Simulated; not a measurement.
**InCl2F (SMILES [F][In]([Cl])[Cl]): r2SCAN0/def2-SVP (core potential)**

What is the electronic atomisation energy of InCl2F at r2SCAN0/def2-SVP (core potential)? 

The calculation is run with an electronic-structure code.

38 further runs of the same task are left out: 7 that didn't finish, 31 set aside as unsound or not needed. Runs told in other sessions of the task aren't counted.

### 1 The structure to begin with

InCl2F has 4 atoms, charge 0, and is taken as a singlet. As SMILES, `[F][In]([Cl])[Cl]`. The shape is that of a PBE0-D4/def2-TZVP optimisation.

Bond lengths: F1–In2 1.926 Å, In2–Cl3 2.285 Å, In2–Cl4 2.285 Å. Angles: F1–In2–Cl3 117.6°, F1–In2–Cl4 117.6°, Cl3–In2–Cl4 124.8°.

### 2 The energy at r2SCAN0/def2-SVP (core potential)

Contents of in.yaml:

```yaml
crystal:
  periodic: [false, false, false]
  atoms:
    - {symbol: F, position_ang: [0.230900, 0.992100, 1.678900]}
    - {symbol: In, position_ang: [0.019100, 0.009200, 0.035600]}
    - {symbol: Cl, position_ang: [1.200200, -1.933300, -0.195800]}
    - {symbol: Cl, position_ang: [-1.394700, 0.871700, -1.539000]}
basis:
  gaussian: {orbitals: def2-SVP}
hamiltonian: {xc: {name: r2SCAN0}}
accuracy: high
output: {orbitals: {seedname: orbitals}}
```

Command:

```bash
$ dft run in.yaml --threads 1 --pin off --max-ram 3480MiB --events-out events.jsonl --progress --plain --runs-dir runs
```

The program printed:

```text
Warning: RAYON_NUM_THREADS=1 ignored (pool sized by the plan → 1); use --threads N
Functional definition: r2SCAN0
  name "r2SCAN0"
  parameter a = 0.25
  parameter k0 = 0.174
  parameter k1 = 0.065
  parameter a1 = 4.9479
  exchange = (1 - a)*r2scan_x(k0 = k0, k1 = k1, a1 = a1) + a*exact_x
  correlation = r2scan_c
1561 factors; integrals over basis functions are off by at most 3.4e-9 eV
mean field evaluation 1: about -32923.9094 eV, gradient 4.0e1 eV
mean field evaluation 2: about -32915.4602 eV, gradient 8.1e1 eV
mean field evaluation 4: about -32926.8975 eV, gradient 3.0e0 eV
mean field evaluation 8: about -32926.9860 eV, gradient 1.4e-1 eV
mean field evaluation 16: about -32926.9860 eV, gradient 3.3e-6 eV
mean field -32926.98598748 eV, -1210.0444163270 hartree, gradient 1.7e-8 eV, S^2 0.000000; 0 other end points of the search recorded, 0 dependent functions left out
reference -32926.98598837 eV, -1210.0444163600 hartree; 32, 32 occupied and 44, 44 virtual orbitals, 1561 factors
Total energy: -32926.98598837 eV, -1210.0444163600 hartree
```

It took 13 s on 1 thread of Arm Neoverse V2, shared host; peak memory 0.31 GiB.

### 3 The Cl atom, same level

Contents of input.yaml:

```yaml
crystal:
  periodic: [false, false, false]
  atoms:
    - {symbol: Cl, position_ang: [0.000000, 0.000000, 0.000000]}
basis:
  gaussian:
    orbitals: def2-SVP
magnetization:
  spin_polarized: true
  initial_magnetization: 1
hamiltonian:
  xc: {name: r2SCAN0}
accuracy: high
```

Run the same way, it converges to -459.96005 Eh (log not shown).

### 4 The F atom

Contents of job.yaml:

```yaml
crystal:
  periodic: [false, false, false]
  atoms:
    - {symbol: F, position_ang: [0.000000, 0.000000, 0.000000]}
basis:
  gaussian: {orbitals: def2-SVP}
total_charge: 0
magnetization: {spin_polarized: true, initial_magnetization: 1}
hamiltonian: {xc: {name: r2SCAN0}}
accuracy: high
```

Command:

```bash
$ dft run job.yaml --threads 1 --pin off --max-ram 3480MiB --events-out events.jsonl --progress --plain --runs-dir runs
```

The program printed:

```text
Warning: RAYON_NUM_THREADS=1 ignored (pool sized by the plan → 1); use --threads N
Functional definition: r2SCAN0
  name "r2SCAN0"
  parameter a = 0.25
  parameter k0 = 0.174
  parameter k1 = 0.065
  parameter a1 = 4.9479
  exchange = (1 - a)*r2scan_x(k0 = k0, k1 = k1, a1 = a1) + a*exact_x
  correlation = r2scan_c
95 factors; integrals over basis functions are off by at most 1.3e-9 eV
mean field evaluation 1: about -2709.9923 eV, gradient 5.3e0 eV
mean field evaluation 2: about -2710.0627 eV, gradient 1.3e0 eV
mean field evaluation 4: about -2710.0677 eV, gradient 3.2e-2 eV
mean field evaluation 8: about -2710.0688 eV, gradient 3.7e-4 eV
mean field -2710.06881310 eV, -99.5931919308 hartree, gradient 7.3e-8 eV, S^2 0.751596; 0 other end points of the search recorded, 0 dependent functions left out
reference -2710.06881318 eV, -99.5931919339 hartree; 5, 4 occupied and 9, 10 virtual orbitals, 95 factors
Total energy: -2710.06881318 eV, -99.5931919339 hartree
```

Wall time 0.82 s (1 thread of Arm Neoverse V2, shared host); peak memory 0.098 GiB.

### 5 The In atom

Contents of input.yaml:

```yaml
crystal:
  periodic: [false, false, false]
  atoms:
    - {symbol: In, position_ang: [0.000000, 0.000000, 0.000000]}
basis:
  gaussian: {orbitals: def2-SVP}
magnetization: {spin_polarized: true, initial_magnetization: 1}
hamiltonian: {xc: {name: r2SCAN0}}
accuracy: high
```

Command:

```bash
$ dft run input.yaml --threads 1 --pin off --max-ram 3480MiB --events-out events.jsonl --progress --plain --runs-dir runs
```

The program printed:

```text
Warning: RAYON_NUM_THREADS=1 ignored (pool sized by the plan → 1); use --threads N
Functional definition: r2SCAN0
  name "r2SCAN0"
  parameter a = 0.25
  parameter k0 = 0.174
  parameter k1 = 0.065
  parameter a1 = 4.9479
  exchange = (1 - a)*r2scan_x(k0 = k0, k1 = k1, a1 = a1) + a*exact_x
  correlation = r2scan_c
230 factors; integrals over basis functions are off by at most 1.2e-9 eV
mean field evaluation 1: about -5174.0518 eV, gradient 1.8e0 eV
mean field evaluation 2: about -5174.0899 eV, gradient 3.6e-1 eV
mean field evaluation 4: about -5174.0911 eV, gradient 3.7e-1 eV
mean field evaluation 8: about -5174.0934 eV, gradient 1.7e-3 eV
mean field evaluation 16: about -5174.0934 eV, gradient 4.7e-8 eV
mean field -5174.09336141 eV, -190.1444239055 hartree, gradient 5.4e-8 eV, S^2 0.754611; 0 other end points of the search recorded, 0 dependent functions left out
reference -5174.09336540 eV, -190.1444240521 hartree; 11, 10 occupied and 15, 16 virtual orbitals, 230 factors
Total energy: -5174.09336540 eV, -190.1444240521 hartree
```

Wall time 3.3 s (1 thread of Arm Neoverse V2, shared host); peak memory 0.17 GiB.

### 6 Outcome

At r2SCAN0/def2-SVP (core potential):

| quantity | value |
| --- | --- |
| molecule: total energy | -1210.04442 Eh |
| molecule: HOMO energy | -9.77 eV |
| molecule: LUMO energy | -2.78 eV |
| molecule: HOMO–LUMO gap | 6.98 eV |
| Cl atom: total energy | -459.96005 Eh |
| Cl atom: ⟨S²⟩ | 0.753 |
| F atom: total energy | -99.59319 Eh |
| F atom: ⟨S²⟩ | 0.752 |
| In atom: total energy | -190.14442 Eh |
| In atom: ⟨S²⟩ | 0.755 |
| electronic atomisation energy | 10.522 eV |

What this shows: Taking the molecule apart into free atoms costs 10.52 eV (243 kcal/mol), before zero-point energy and without spin-orbit coupling.
